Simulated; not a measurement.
# ZnPtC4N4: from a guess to a relaxed structure, part 2 of 3

Aim: relax a trial structure of ZnPtC4N4 and see where it ends.

DFT PBE, scalar-relativistic, plane waves, PAW.

## (5) Full relaxation

The end of the coarse run is made exact in the group found at a tolerance of 0.06 Å and reduced to its primitive cell.

The input, input.yaml:

```yaml
crystal:
  lattice:
    - [5.9340555182, 0.0, 0.0]
    - [0.0, 5.9340555182, 0.0]
    - [0.0, 0.0, 5.9340555182]
  atoms:
    - { symbol: Zn, position: [0.5, 0.5, 0.5] }
    - { symbol: Pt, position: [0.0, 0.0, 0.0], spin: 0.68 }
    - { symbol: C, position: [0.1953756734, 0.1953756734, 0.1953756734] }
    - { symbol: C, position: [0.1953756734, 0.8046243266, 0.8046243266] }
    - { symbol: C, position: [0.8046243266, 0.1953756734, 0.8046243266] }
    - { symbol: C, position: [0.8046243266, 0.8046243266, 0.1953756734] }
    - { symbol: "N", position: [0.3092262937, 0.3092262937, 0.3092262937] }
    - { symbol: "N", position: [0.3092262937, 0.6907737063, 0.6907737063] }
    - { symbol: "N", position: [0.6907737063, 0.3092262937, 0.6907737063] }
    - { symbol: "N", position: [0.6907737063, 0.6907737063, 0.3092262937] }
basis:
  ecutwfc: 420
kpoints:
  mp_grid: { grid: [6, 6, 6] }
hamiltonian:
  xc: pbe
scf:
  occupations: { method: gaussian, width: 0.1 }
output:
  forces: true
  stress: true
  eigenvalues: true
  populations: true
magnetization:
  spin_polarized: true
relax:
  adjacent_minimum: "off"
  f_tol: 0.01
  max_steps: 80
  cell: { stress_tol: 0.05 }
```

Started as:

```
$ dft run input.yaml --threads 1 --pin off --max-ram 2560MiB --backend cpu --events-out ev --progress --plain --runs-dir out
```

What it wrote:

```text
Warning: RAYON_NUM_THREADS=1 ignored (pool sized by the plan → 1); use --threads N
Engine: dft, x86_64-unknown-linux-gnu
Pseudopotentials: kind: paw
Pseudopotential: Zn, paw, valence charge 12, recommended cutoff 420 eV (normal), Zn.paw
Pseudopotential: Pt, paw, valence charge 18, recommended cutoff 420 eV (normal), Pt.paw
Pseudopotential: C, paw, valence charge 4, recommended cutoff 420 eV (normal), C.paw
Pseudopotential: N, paw, valence charge 5, recommended cutoff 420 eV (normal), N.paw
Functional definition: PBE
  parameter kappa = 0.804
  parameter beta = 0.06672455060314922
  exchange = pbe_x(kappa = kappa, mu = beta*pi^2/3)
  correlation = pbe_c(beta = beta)
Crystal: 10 atoms, lattice volume = 208.956 Å³
Basis set: ecut = 420 eV, 4067 PW (Γ), exchange–correlation on 80×80×80 points (8 copies of the dense FFT grid, shifted against one another)
Bands: 44, of which v1, the nominal top of the filled ones, is band 33 counted from 1 (32 counted from 0)
Symmetry: 24 space group operations
Space group: P-43m (ITA 215), of the structure as read, at distance tolerance 5.9e-5 Å
Magnetic group: BNS 215.70 (UNI 1572), of the structure as read, at distance tolerance 5.9e-5 Å
k-points: 20 of 216 (time reversal used)
Non-local potential: Zn, projectors of the file, l = 0: 2, l = 1: 2, l = 2: 3, l = 3: 1
Non-local potential: Pt, projectors of the file, l = 0: 3, l = 1: 2, l = 2: 2, l = 3: 1
Non-local potential: C, projectors of the file, l = 0: 2, l = 1: 2, l = 2: 1
Non-local potential: N, projectors of the file, l = 0: 2, l = 1: 2, l = 2: 1
PAW form: soft (Blöchl's): semilocal exchange-correlation on the pseudo side does not see the compensation charge
PAW one-centre angular grid: Zn, 590 points (default); XC on 64 Gauss nodes
PAW one-centre angular grid: Pt, 590 points (default); XC on 64 Gauss nodes
PAW one-centre angular grid: C, 110 points (default); XC on 64 Gauss nodes
PAW one-centre angular grid: N, 110 points (default); XC on 64 Gauss nodes
Initial density: superposition of atomic densities (chi_scale 0.1, normalization cell, long waves kept (reshape's long-wave potential 0.17 eV rms))
Starting moments: Σ|m| = 0.68 μB on 1 of 10 sites
Initial wavefunctions: pseudopotential atomic-orbital guess
Functional: x = pbe(κ = 0.804, μ = 0.2195149727645171), c = pbe(β = 0.06672455060314922)
SCF iter   1: F=—  HF=-18382.696156 eV  |F-HF|=—  |Δ(HF+E_count)|=         —  Δρ=5.39e-2 (↑5.37e-2 ↓5.39e-2)  dr2=2.53e1  dr2_m=1.13e-1  M=1.710 μB ∫|m|=1.710 μB  β_m=0.30  ethr=3.10e-3  ⟨swp⟩=6.2  Hψ=7296  notcnv=0
Mixer restart at iter 1: flushing history
preconditioner: auto → none  [metal: Δε(μ)=0.012 eV  Ē_g=12.378 eV  σ=0.100 eV  W_gap=0.07  n_scr=32 (ndim 8)  ℏωp=19.6 eV  f_vac=0.250  D(μ)=16.41/eV (n_scr^D=178)  sad-step TF]
SCF iter   2: F=—  HF=-18379.452270 eV  |F-HF|=—  |Δ(HF+E_count)|=    3.24e0  Δρ=3.35e-2 (↑3.27e-2 ↓3.35e-2)  dr2=9.16e0  dr2_m=1.02e-1  M=1.933 μB ∫|m|=1.933 μB  β_m=0.49  ethr=3.10e-3  ⟨swp⟩=3.0  Hψ=3892  notcnv=0  defer=50
SCF iter   3: F=—  HF=-18377.077841 eV  |F-HF|=—  |Δ(HF+E_count)|=    2.37e0  Δρ=8.40e-3 (↑8.40e-3 ↓7.97e-3)  dr2=7.37e-1  dr2_m=7.25e-3  M=2.000 μB ∫|m|=2.002 μB  β_m=0.50  ethr=3.10e-3  ⟨swp⟩=3.0  Hψ=3954  notcnv=0  defer=59
SCF iter   4: F=—  HF=-18377.056115 eV  |F-HF|=—  |Δ(HF+E_count)|=   2.17e-2  Δρ=8.15e-3 (↑7.01e-3 ↓8.15e-3)  dr2=5.58e-1  dr2_m=2.47e-3  M=2.000 μB ∫|m|=2.002 μB  β_m=0.42  ethr=1.12e-3  ⟨swp⟩=3.0  Hψ=3815  notcnv=0  defer=67
SCF iter   5: F=—  HF=-18376.988965 eV  |F-HF|=—  |Δ(HF+E_count)|=   6.72e-2  Δρ=1.96e-3 (↑1.66e-3 ↓1.96e-3)  dr2=9.59e-3  dr2_m=1.05e-3  M=2.000 μB ∫|m|=2.003 μB  β_m=0.57  ethr=8.45e-4  ⟨swp⟩=3.0  Hψ=3478  notcnv=0  defer=67
SCF iter   6: F=—  HF=-18377.000836 eV  |F-HF|=—  |Δ(HF+E_count)|=         —  Δρ=1.04e-3 (↑6.76e-4 ↓1.04e-3)  dr2=6.69e-3  dr2_m=2.05e-4  M=2.000 μB ∫|m|=2.004 μB  β_m=0.57  ethr=1.45e-5  ⟨swp⟩=2.0  Hψ=2840  notcnv=0  defer=67
Mixer restart at iter 6: flushing history
SCF iter   7: F=—  HF=-18377.001255 eV  |F-HF|=—  |Δ(HF+E_count)|=   4.19e-4  Δρ=1.00e-3 (↑1.00e-3 ↓9.22e-4)  dr2=7.50e-3  dr2_m=4.77e-5  M=2.000 μB ∫|m|=2.005 μB  β_m=0.45  ethr=1.01e-5  ⟨swp⟩=2.0  Hψ=3079  notcnv=0  defer=67
SCF iter   8: F=—  HF=-18376.999677 eV  |F-HF|=—  |Δ(HF+E_count)|=   1.58e-3  Δρ=2.27e-4 (↑2.27e-4 ↓2.25e-4)  dr2=1.40e-4  dr2_m=4.01e-5  M=2.000 μB ∫|m|=2.005 μB  β_m=0.72  ethr=1.01e-5  ⟨swp⟩=2.1  Hψ=2937  notcnv=0  defer=67
SCF iter   9: F=—  HF=-18376.999842 eV  |F-HF|=—  |Δ(HF+E_count)|=   1.64e-4  Δρ=1.52e-4 (↑1.34e-4 ↓1.52e-4)  dr2=2.11e-4  dr2_m=1.43e-6  M=2.000 μB ∫|m|=2.005 μB  β_m=0.52  ethr=2.13e-7  ⟨swp⟩=2.0  Hψ=3073  notcnv=0  defer=67
SCF iter  10: F=—  HF=-18376.999794 eV  |F-HF|=—  |Δ(HF+E_count)|=   4.81e-5  Δρ=3.04e-5 (↑2.48e-5 ↓3.04e-5)  dr2=2.12e-6  dr2_m=7.47e-7  M=2.000 μB ∫|m|=2.005 μB  β_m=0.52  ethr=2.13e-7  ⟨swp⟩=2.0  Hψ=2773  notcnv=0  defer=67
SCF iter  11: F=—  HF=-18377.000041 eV  |F-HF|=—  |Δ(HF+E_count)|=   2.47e-4  Δρ=2.09e-5 (↑2.09e-5 ↓1.05e-5)  dr2=5.53e-7  dr2_m=3.59e-7  M=2.000 μB ∫|m|=2.006 μB  β_m=0.58  ethr=3.21e-9  ⟨swp⟩=2.0  Hψ=2848  notcnv=0  defer=67
SCF iter  12: F=—  HF=-18377.000041 eV  |F-HF|=—  |Δ(HF+E_count)|=   1.62e-7  Δρ=1.04e-5 (↑4.47e-6 ↓1.04e-5)  dr2=1.71e-7  dr2_m=9.14e-8  M=2.000 μB ∫|m|=2.006 μB  β_m=0.55  ethr=8.37e-10  ⟨swp⟩=2.1  Hψ=2868  notcnv=0  defer=67
SCF iter  13: F=—  HF=-18377.000041 eV  |F-HF|=—  |Δ(HF+E_count)|=   2.81e-8  Δρ=3.79e-6 (↑3.01e-6 ↓3.79e-6)  dr2=1.64e-8  dr2_m=1.47e-8  M=2.000 μB ∫|m|=2.006 μB  β_m=0.78  ethr=2.58e-10  ⟨swp⟩=2.3  Hψ=2984  notcnv=0  defer=67
SCF iter  14: F=—  HF=-18377.000041 eV  |F-HF|=—  |Δ(HF+E_count)|=   3.03e-9  Δρ=1.17e-6 (↑9.24e-7 ↓1.17e-6)  dr2=5.31e-9  dr2_m=8.81e-10  M=2.000 μB ∫|m|=2.006 μB  β_m=0.70  ethr=2.49e-11  ⟨swp⟩=2.0  Hψ=2937  notcnv=0  defer=67
SCF iter  15: F=-18377.000041 eV  HF=-18377.000041 eV  |F-HF|=5.35e-10  |Δ(HF+E_count)|=  9.46e-10  Δρ=3.14e-7 (↑3.04e-7 ↓3.14e-7)  dr2=6.86e-10  dr2_m=1.05e-10  M=2.000 μB ∫|m|=2.006 μB  ethr=8.05e-12  ⟨swp⟩=8.5  Hψ=6653  notcnv=0
SCF 1 converged in 15 iterations: F = -18377.000041 eV  dr2 = 6.86e-10
relax step   1: F+E_penalty+E_count = -18377.00004099 eV  Δ(F+E_penalty+E_count) = +0.000e0 eV  max|allowed force component| = 1.838e-3 eV/Å  Δτ_max = 0.0000 Å  P = +0.101 GPa  Ω = 208.956 Å³  (15 SCF iters, dr2 threshold 1.00e-7 eV, accepted)
Crystal: 10 atoms, lattice volume = 209.176 Å³
Initial density: handed on by an earlier stage of this run
Starting moments: Σ|m| = 0.68 μB on 1 of 10 sites; this step starts from the density that it was given
Initial wavefunctions: those handed on with the density
iter 1 solved again at ethr=7.66e-8 eV; its pass at ethr=3.10e-3 eV (dr2=5.05e-5 eV) is discarded
SCF iter   1: F=—  HF=-18376.999726 eV  |F-HF|=—  |Δ(HF+E_count)|=         —  Δρ=7.61e-5 (↑7.61e-5 ↓5.92e-5)  dr2=4.33e-5  dr2_m=8.73e-7  M=2.000 μB ∫|m|=2.006 μB  β_m=0.65  ethr=7.66e-8  ⟨swp⟩=2.0  Hψ=7240  notcnv=0
preconditioner: auto → none  [metal: Δε(μ)=0.006 eV  Ē_g=11.303 eV  σ=0.100 eV  W_gap=0.03  n_scr=26 (ndim 8)  ℏωp=19.6 eV  f_vac=0.322  D(μ)=10.15/eV (n_scr^D=80)]
SCF iter   2: F=—  HF=-18376.999720 eV  |F-HF|=—  |Δ(HF+E_count)|=   6.41e-6  Δρ=4.71e-5 (↑3.50e-5 ↓4.71e-5)  dr2=1.45e-5  dr2_m=3.62e-7  M=2.000 μB ∫|m|=2.006 μB  β_m=0.38  ethr=6.56e-8  ⟨swp⟩=2.0  Hψ=2943  notcnv=0
SCF iter   3: F=—  HF=-18376.999717 eV  |F-HF|=—  |Δ(HF+E_count)|=   2.63e-6  Δρ=1.71e-5 (↑1.71e-5 ↓1.68e-5)  dr2=6.15e-7  dr2_m=2.47e-7  M=2.000 μB ∫|m|=2.006 μB  β_m=0.53  ethr=2.20e-8  ⟨swp⟩=2.0  Hψ=2775  notcnv=0
SCF iter   4: F=—  HF=-18376.999718 eV  |F-HF|=—  |Δ(HF+E_count)|=   3.96e-7  Δρ=6.80e-6 (↑5.29e-6 ↓6.80e-6)  dr2=1.11e-7  dr2_m=3.38e-8  M=2.000 μB ∫|m|=2.006 μB  β_m=0.56  ethr=9.32e-10  ⟨swp⟩=2.2  Hψ=3057  notcnv=0
SCF iter   5: F=—  HF=-18376.999718 eV  |F-HF|=—  |Δ(HF+E_count)|=   7.70e-8  Δρ=2.74e-6 (↑2.74e-6 ↓2.60e-6)  dr2=3.54e-8  dr2_m=4.73e-9  M=2.000 μB ∫|m|=2.006 μB  β_m=0.49  ethr=1.68e-10  ⟨swp⟩=2.0  Hψ=2779  notcnv=0
SCF iter   6: F=—  HF=-18376.999718 eV  |F-HF|=—  |Δ(HF+E_count)|=  6.91e-11  Δρ=1.23e-6 (↑6.52e-7 ↓1.23e-6)  dr2=3.12e-9  dr2_m=1.17e-9  M=2.000 μB ∫|m|=2.006 μB  β_m=0.51  ethr=5.36e-11  ⟨swp⟩=2.0  Hψ=2739  notcnv=0
SCF iter   7: F=-18376.999718 eV  HF=-18376.999718 eV  |F-HF|=6.00e-9  |Δ(HF+E_count)|=   8.28e-9  Δρ=1.07e-6 (↑4.97e-7 ↓1.07e-6)  dr2=6.95e-9  dr2_m=4.10e-10  M=2.000 μB ∫|m|=2.006 μB  ethr=4.73e-12  ⟨swp⟩=2.0  Hψ=5650  notcnv=0
SCF 2 converged in 7 iterations: F = -18376.999718 eV  dr2 = 6.95e-9
relax step   2: F+E_penalty+E_count = -18376.99971778 eV  Δ(F+E_penalty+E_count) = +3.232e-4 eV  max|allowed force component| = 6.279e-3 eV/Å  Δτ_max = 0.0003 Å  P = +0.030 GPa  Ω = 209.176 Å³  energy of the carried Pulay correction = -4.192e-4 eV  (7 SCF iters, dr2 threshold 2.57e-8 eV, accepted)
Initial wavefunctions: pseudopotential atomic-orbital guess (no wavefunctions were taken with the density)
iter 1 solved again at ethr=7.78e-8 eV; its pass at ethr=3.10e-3 eV (dr2=5.13e-5 eV) is discarded
SCF iter   1: F=—  HF=-18377.000268 eV  |F-HF|=—  |Δ(HF+E_count)|=         —  Δρ=4.46e-6 (↑3.90e-6 ↓4.46e-6)  dr2=1.16e-7  dr2_m=7.11e-10  M=2.000 μB ∫|m|=2.006 μB  β_m=0.65  ethr=7.78e-8  ⟨swp⟩=4.2  Hψ=13072  notcnv=0
preconditioner: auto → none  [metal: Δε(μ)=0.006 eV  Ē_g=11.304 eV  σ=0.100 eV  W_gap=0.03  n_scr=26 (ndim 8)  ℏωp=19.6 eV  f_vac=0.322  D(μ)=10.15/eV (n_scr^D=80)]
SCF iter   2: F=—  HF=-18377.000271 eV  |F-HF|=—  |Δ(HF+E_count)|=   2.70e-6  Δρ=5.34e-6 (↑5.34e-6 ↓5.14e-6)  dr2=3.27e-7  dr2_m=2.82e-10  M=2.000 μB ∫|m|=2.006 μB  β_m=0.30  ethr=1.76e-10  ⟨swp⟩=2.8  Hψ=3334  notcnv=0
SCF iter   3: F=—  HF=-18377.000271 eV  |F-HF|=—  |Δ(HF+E_count)|=   3.28e-8  Δρ=1.86e-6 (↑1.86e-6 ↓1.66e-6)  dr2=8.50e-9  dr2_m=1.89e-10  M=2.000 μB ∫|m|=2.006 μB  β_m=0.65  ethr=1.76e-10  ⟨swp⟩=2.0  Hψ=2936  notcnv=0
SCF iter   4: F=—  HF=-18377.000271 eV  |F-HF|=—  |Δ(HF+E_count)|=   7.53e-8  Δρ=6.40e-7 (↑6.40e-7 ↓6.12e-7)  dr2=2.91e-9  dr2_m=1.38e-11  M=2.000 μB ∫|m|=2.006 μB  β_m=0.55  ethr=1.29e-11  ⟨swp⟩=2.0  Hψ=2946  notcnv=0
SCF iter   5: F=—  HF=-18377.000271 eV  |F-HF|=—  |Δ(HF+E_count)|=  6.58e-10  Δρ=3.00e-7 (↑3.00e-7 ↓2.85e-7)  dr2=3.21e-10  dr2_m=4.93e-12  M=2.000 μB ∫|m|=2.006 μB  β_m=0.57  ethr=4.41e-12  ⟨swp⟩=2.0  Hψ=2727  notcnv=0
SCF iter   6: F=—  HF=-18377.000271 eV  |F-HF|=—  |Δ(HF+E_count)|=  6.18e-11  Δρ=1.39e-7 (↑1.39e-7 ↓1.17e-7)  dr2=6.59e-11  dr2_m=1.11e-12  M=2.000 μB ∫|m|=2.006 μB  β_m=0.59  ethr=1.00e-12  ⟨swp⟩=2.0  Hψ=2470  notcnv=0
SCF iter   7: F=-18377.000271 eV  HF=-18377.000271 eV  |F-HF|=8.37e-11  |Δ(HF+E_count)|=  4.00e-11  Δρ=8.54e-8 (↑8.54e-8 ↓8.09e-8)  dr2=9.06e-11  dr2_m=3.32e-13  M=2.000 μB ∫|m|=2.006 μB  ethr=1.00e-12  ⟨swp⟩=3.0  Hψ=5421  notcnv=0
SCF 3 converged in 7 iterations: F = -18377.000271 eV  dr2 = 9.06e-11
relax step   3: F+E_penalty+E_count = -18377.00027075 eV  Δ(F+E_penalty+E_count) = -5.530e-4 eV  max|allowed force component| = 6.293e-3 eV/Å  Δτ_max = 0.0000 Å  P = +0.033 GPa  Ω = 209.176 Å³  stress off target by 3.27e-2 GPa  SCF on the basis re-selected at this cell (its energy is not comparable with the rows above)  (7 SCF iters)
basis re-selected at this cell: Δ(F+E_penalty+E_count) = -5.530e-4 eV, ΔP = +0.003 GPa vs the last step (what re-selecting the basis moved, of the pressure what is left beyond the Pulay correction that the steps carried, after the strain that the cell walked since its last selection, with what the two solves' SCF thresholds leave and, on support functions, any second-order correction that the steps lacked; it is no measure of the basis error at this ecutwfc). This SCF's stress stands 3.27e-2 GPa from its target on what of the cell is left free (relax.cell.stress_tol is 5.00e-2 GPa) and its largest allowed force component is 6.29e-3 eV/Å (relax.f_tol is 1.00e-2 eV/Å): within both
SCF converged after 7 iterations
Magnetization: 2.0000 μB (34.0000 up, 32.0000 down)
Absolute magnetization: 2.0067 μB (∫|ρ↑−ρ↓|, with the PAW one-centre terms)
Spin contamination: 0.0021 ħ² per cell (⟨S²⟩ above its minimum at these occupations)
Per-site moments (μB) at R_I (Å): [(0.014652309764037866, 0.8090981851587047), (0.6170685220202472, 0.8287469339291645), (0.02544133098625095, 0.4827544072117182), (0.02544133098625092, 0.4827544072117184), (0.025441330986250916, 0.4827544072117184), (0.025441330986250916, 0.4827544072117184), (0.04118364316471358, 0.4827544072117182), (0.04118364316471359, 0.4827544072117184), (0.04118364316471362, 0.4827544072117184), (0.04118364316471359, 0.4827544072117184)]
Free energy (F): -18377.000271 eV
Harris-Foulkes:  -18377.000271 eV  (|F-HF|=8.37e-11)
Internal energy: -18376.949510 eV  (E = F + TS)
E sigma→0 (E₀):  -18376.974890 eV
Entropy (-TS):   -0.050761 eV (-5.076 meV/atom)
Fermi energy:    1.034999 eV
--- Per-component energies (eV) ---
  E_band       = -821.561732
  E_kinetic    = 1617.557722
  E_local      = -8340.482382  (includes V_loc(G=0)·N_el)
  E_nonlocal   = 1115.109820
  E_hartree    = 3225.731192
  E_xc         = -814.700687
  E_vxc        = -874.842356  (∫ρ·V_xc dr)
  E_paw        = -12189.173635  (= ΣΔE_a)
  E_vpaw       = -790.367475  (= ΣTr[D̂ρ^β])
  E_aug_tail   = 0.000296  (compensation charges beyond the density's cutoff)
  E_ewald      = -2990.991836
  E_smearing   = -0.050761  (= −TS)
  E_closure    = -0.000000  (closes the sum)
  Σ components = -18377.000271   (vs F -18377.000271, Δ=0.00e0)
--- Forces (eV/Å), atoms counted from 1 ---
  atom   1  Zn     0.00000000    -0.00000000    -0.00000000
  atom   2  Pt    -0.00000000     0.00000000     0.00000000
  atom   3  C      0.00438857     0.00438857     0.00438857
  atom   4  C      0.00438857    -0.00438857    -0.00438857
  atom   5  C     -0.00438857     0.00438857    -0.00438857
  atom   6  C     -0.00438857    -0.00438857     0.00438857
  atom   7  N     -0.00629347    -0.00629347    -0.00629347
  atom   8  N     -0.00629347     0.00629347     0.00629347
  atom   9  N      0.00629347    -0.00629347     0.00629347
  atom  10  N      0.00629347     0.00629347    -0.00629347
  max |Σ_I F_I| component: 3.90e-17 eV/Å
--- Stress (GPa, compression-positive) ---
        0.032749      -0.000000      -0.000000
       -0.000000       0.032749      -0.000000
       -0.000000      -0.000000       0.032749
  P = ⅓ Tr σ = 0.0327 GPa (0.327 kbar)
--- Band table (eV; the first three rows and the last of 40) ---
  k-point 0 ↑: bands = ["-98.2684", "-52.5073", "-52.5073", "-52.5073", "-16.5064", "-16.3697", "-16.3697", "-16.3697", "-7.7576", "-6.8720", "-6.8720", "-6.8720", "-5.8200", "-5.4704", "-5.4704", "-5.4704", "-4.8725", "-4.8725", "-3.5921", "-3.5921", "-3.4636", "-3.4636", "-3.4636", "-2.3314", "-2.3314", "-2.3314", "-2.0380", "-2.0380", "-2.0380", "-1.3145", "-1.3145", "0.2602", "0.2602", "0.2602", "5.5849", "5.5849", "5.5849", "6.1825", "6.1825", "6.3245", "6.3245", "6.3245", "6.4385", "8.0434"]
  k-point 1 ↑: bands = ["-98.2684", "-52.5073", "-52.5073", "-52.5073", "-16.4991", "-16.3770", "-16.3696", "-16.3696", "-7.7134", "-6.9609", "-6.8715", "-6.8715", "-5.7808", "-5.4753", "-5.4753", "-5.4625", "-4.8639", "-4.8623", "-3.6763", "-3.6042", "-3.4286", "-3.4286", "-3.3368", "-2.3794", "-2.3794", "-2.3495", "-2.1575", "-2.0661", "-2.0661", "-1.2912", "-1.2889", "0.3016", "0.3499", "0.3499", "5.5218", "5.5218", "5.5996", "6.1089", "6.1434", "6.2945", "6.2945", "6.3807", "6.6130", "8.0971"]
  k-point 2 ↑: bands = ["-98.2684", "-52.5073", "-52.5073", "-52.5073", "-16.4810", "-16.3953", "-16.3695", "-16.3695", "-7.5863", "-7.1649", "-6.8709", "-6.8709", "-5.7192", "-5.4851", "-5.4851", "-5.4431", "-4.8461", "-4.8412", "-3.7646", "-3.6289", "-3.3480", "-3.3480", "-3.1077", "-2.4948", "-2.4948", "-2.4414", "-2.3827", "-2.1059", "-2.1059", "-1.2474", "-1.2402", "0.3753", "0.5266", "0.5266", "5.3783", "5.3783", "5.6760", "6.0146", "6.0312", "6.2511", "6.2511", "6.4405", "7.0743", "8.1444"]
  k-point 19 ↓: bands = ["-97.8021", "-51.9449", "-51.9449", "-51.9449", "-16.3244", "-16.2503", "-16.2503", "-16.2503", "-7.6038", "-6.6769", "-6.6769", "-6.6769", "-5.4625", "-5.1925", "-5.1925", "-5.1925", "-4.7986", "-4.7986", "-3.5891", "-3.5891", "-3.5891", "-3.1124", "-3.1124", "-2.1396", "-2.1396", "-2.1396", "-2.0734", "-2.0734", "-2.0734", "-0.9164", "-0.9164", "0.9709", "0.9709", "0.9709", "6.0947", "6.0947", "6.0947", "6.4291", "6.4291", "6.4291", "6.4692", "6.4692", "7.6511", "8.6825"]
--- Relaxed structure (2 steps of the walk, 2 accepted, 1 SCFs on fresh bases) ---
  F+E_penalty+E_count = -18377.00027075 eV   max|allowed force component| = 6.293e-3 eV/Å   (the final SCF, on the basis selected at the relaxed cell)
  cell:  # Å, volume = 209.1762 Å³
    - [5.936139187163441, 3.611118645726067e-35, 3.3101920919155616e-35]
    - [3.611118645726067e-35, 5.936139187163441, 3.5308715647099327e-34]
    - [3.3101920919155616e-35, 3.5308715647099327e-34, 5.936139187163441]
  atoms:
    - { symbol: Zn, position: [0.5, 0.5, 0.5] }
    - { symbol: Pt, position: [7.422531373718191e-22, -2.283855807297803e-22, 9.135423229191322e-22] }
    - { symbol: C, position: [0.19540392319508687, 0.19540392319508687, 0.19540392319508687] }
    - { symbol: C, position: [0.19540392319508687, 0.8045960768049131, 0.8045960768049131] }
    - { symbol: C, position: [0.8045960768049131, 0.19540392319508687, 0.8045960768049131] }
    - { symbol: C, position: [0.8045960768049131, 0.8045960768049131, 0.19540392319508687] }
    - { symbol: N, position: [0.30922890552310733, 0.30922890552310733, 0.30922890552310733] }
    - { symbol: N, position: [0.30922890552310733, 0.6907710944768927, 0.6907710944768927] }
    - { symbol: N, position: [0.6907710944768927, 0.30922890552310733, 0.6907710944768927] }
    - { symbol: N, position: [0.6907710944768927, 0.6907710944768927, 0.30922890552310733] }
--- Löwdin populations: 10 sites ---
  site symbol       q [e]    m [muB]
     0     Zn     10.4951     0.0134
     1     Pt     16.9104     0.8610
     2      C      4.0938     0.1608
     3      C      4.0938     0.1608
     4      C      4.0938     0.1608
     5      C      4.0938     0.1608
     6      N      5.3733     0.0948
     7      N      5.3733     0.0948
     8      N      5.3733     0.0948
     9      N      5.3733     0.0948
  spilling = 0.011003 (of n_electrons = 66.000000)
```

It took 38 s on 1 thread of AMD EPYC 9R45 (Zen 5), shared host; peak memory 0.68 GiB.

Relaxation path:

| step | energy from step 1 (eV/cell) | largest force component (eV/Å) | pressure (GPa) | volume (Å³) |
| --- | --- | --- | --- | --- |
| 1 | 0.0000 | 0.0018 | 0.10 | 208.96 |
| 2 | 0.0003 | 0.0063 | 0.03 | 209.18 |
| 3 | -0.0002 | 0.0063 | 0.03 | 209.18 |

Step 1 is the start. Step 3 repeats the geometry before it on a plane-wave basis chosen anew for that cell, so its energy need not be comparable with the rows above.

|  | before | after | change |
| --- | --- | --- | --- |
| a (Å) | 5.934 | 5.936 | 0.0 % |
| b (Å) | 5.934 | 5.936 | 0.0 % |
| c (Å) | 5.934 | 5.936 | 0.0 % |
| volume (Å³/atom) | 20.90 | 20.92 | +0.1 % |
| shortest distance (Å) | 1.170 | 1.170 | 0.0 % |
| space group (0.01 Å) | P-43m | P-43m | same |

Forces and stress were held to the start's 24 operations: a distortion of lower symmetry was not tested.

By site:

```csv
atom,moment in the atom's sphere (μB),Löwdin electrons
Zn1,0.01,10.50
Pt2,0.62,16.91
C3,0.03,4.09
C4,0.03,4.09
C5,0.03,4.09
C6,0.03,4.09
N7,0.04,5.37
N8,0.04,5.37
N9,0.04,5.37
N10,0.04,5.37
```

The Löwdin counts miss 0.73 of the 66 electrons, which the atomic orbitals do not span, so they are no charges.

(Continued in part 3 of 3.)
